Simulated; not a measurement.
**Sn: a trial structure relaxed**

Where does Sn go from the start given, alpha-boron type (R-3m, No. 166)?

Program: an electronic-structure code. Level of theory: DFT PBEsol, scalar-relativistic, plane waves, PAW. These are calculated values, not measurements.

### Step 1. The starting structure

It takes space group R-3m (No. 166, trigonal). The conventional cell has a = 8.495 Å, b = 8.495 Å, c = 21.732 Å, α = 90.00°, β = 90.00°, γ = 120.00°. Around Sn (site symmetry m) lie 6 Sn at 2.89 to 3.12 Å. Sn (site symmetry m) is surrounded by 7 Sn at 3.08 to 3.48 Å.

Coordinates:

```
CELL_PARAMETERS angstrom
4.24764 2.45238 7.24394
-4.24764 2.45238 7.24394
0.00000 -4.90475 7.24394
ATOMIC_POSITIONS crystal
Sn 0.01019 0.65361 0.01019
Sn 0.01019 0.01019 0.65361
Sn 0.65361 0.01019 0.01019
Sn 0.98981 0.34639 0.98981
Sn 0.34639 0.98981 0.98981
Sn 0.98981 0.98981 0.34639
Sn 0.22118 0.63060 0.22118
Sn 0.22118 0.22118 0.63060
Sn 0.63060 0.22118 0.22118
Sn 0.77882 0.36940 0.77882
Sn 0.36940 0.77882 0.77882
Sn 0.77882 0.77882 0.36940
```

### Step 2. Probe: one point at the start

input.yaml reads:

```yaml
crystal:
  lattice:
    - [4.2476406151, 2.4523764526, 7.2439354881]
    - [-4.2476406151, 2.4523764526, 7.2439354881]
    - [0.0, -4.904752905, 7.2439354881]
  atoms:
    - { symbol: Sn, position: [0.01019, 0.65361, 0.01019] }
    - { symbol: Sn, position: [0.01019, 0.01019, 0.65361] }
    - { symbol: Sn, position: [0.65361, 0.01019, 0.01019] }
    - { symbol: Sn, position: [0.98981, 0.34639, 0.98981] }
    - { symbol: Sn, position: [0.34639, 0.98981, 0.98981] }
    - { symbol: Sn, position: [0.98981, 0.98981, 0.34639] }
    - { symbol: Sn, position: [0.22118, 0.6306, 0.22118] }
    - { symbol: Sn, position: [0.22118, 0.22118, 0.6306] }
    - { symbol: Sn, position: [0.6306, 0.22118, 0.22118] }
    - { symbol: Sn, position: [0.77882, 0.3694, 0.77882] }
    - { symbol: Sn, position: [0.3694, 0.77882, 0.77882] }
    - { symbol: Sn, position: [0.77882, 0.77882, 0.3694] }
basis:
  ecutwfc: 420
kpoints:
  mp_grid: { grid: [3, 3, 3] }
hamiltonian:
  xc: pbesol
scf:
  occupations: { method: gaussian, width: 0.1 }
  lower_state_search: "off"
output:
  forces: true
  stress: true
  eigenvalues: true
```

Output, shortened:

```text
[...]
SCF converged after 8 iterations
Free energy (F): -71394.089263 eV
[...]
E sigma→0 (E₀):  -71394.073069 eV
Entropy (-TS):   -0.032388 eV (-2.699 meV/atom)
Fermi energy:    6.780461 eV
[...]
--- Forces (eV/Å), atoms counted from 1 ---
  atom   1  Sn     0.04513113    -0.02605647     0.21478881
  atom   2  Sn    -0.00000000     0.05211294     0.21478881
  atom   3  Sn    -0.04513113    -0.02605647     0.21478881
  atom   4  Sn    -0.04513113     0.02605647    -0.21478881
  atom   5  Sn     0.04513113     0.02605647    -0.21478881
  atom   6  Sn     0.00000000    -0.05211294    -0.21478881
  atom   7  Sn     0.53112665    -0.30664612     0.11043335
  atom   8  Sn    -0.00000000     0.61329223     0.11043335
[...]
--- Stress (GPa, compression-positive) ---
       -0.013050      -0.000000       0.000000
       -0.000000      -0.013050       0.000000
        0.000000       0.000000       2.059529
  P = ⅓ Tr σ = 0.6778 GPa (6.778 kbar)
--- Band table (eV; the first three rows and the last of 6) ---
[...]
```

It took 9.8 s on 1 thread of an x86-64 CPU, shared host; peak memory 0.88 GiB.

From the probe: pressure 0.7 GPa, largest force 0.62 eV/Å, gap on this mesh none (metal). With stress or forces this large, a rough relaxation on a coarse mesh goes ahead of the careful one.

[end of part 1 of 3]
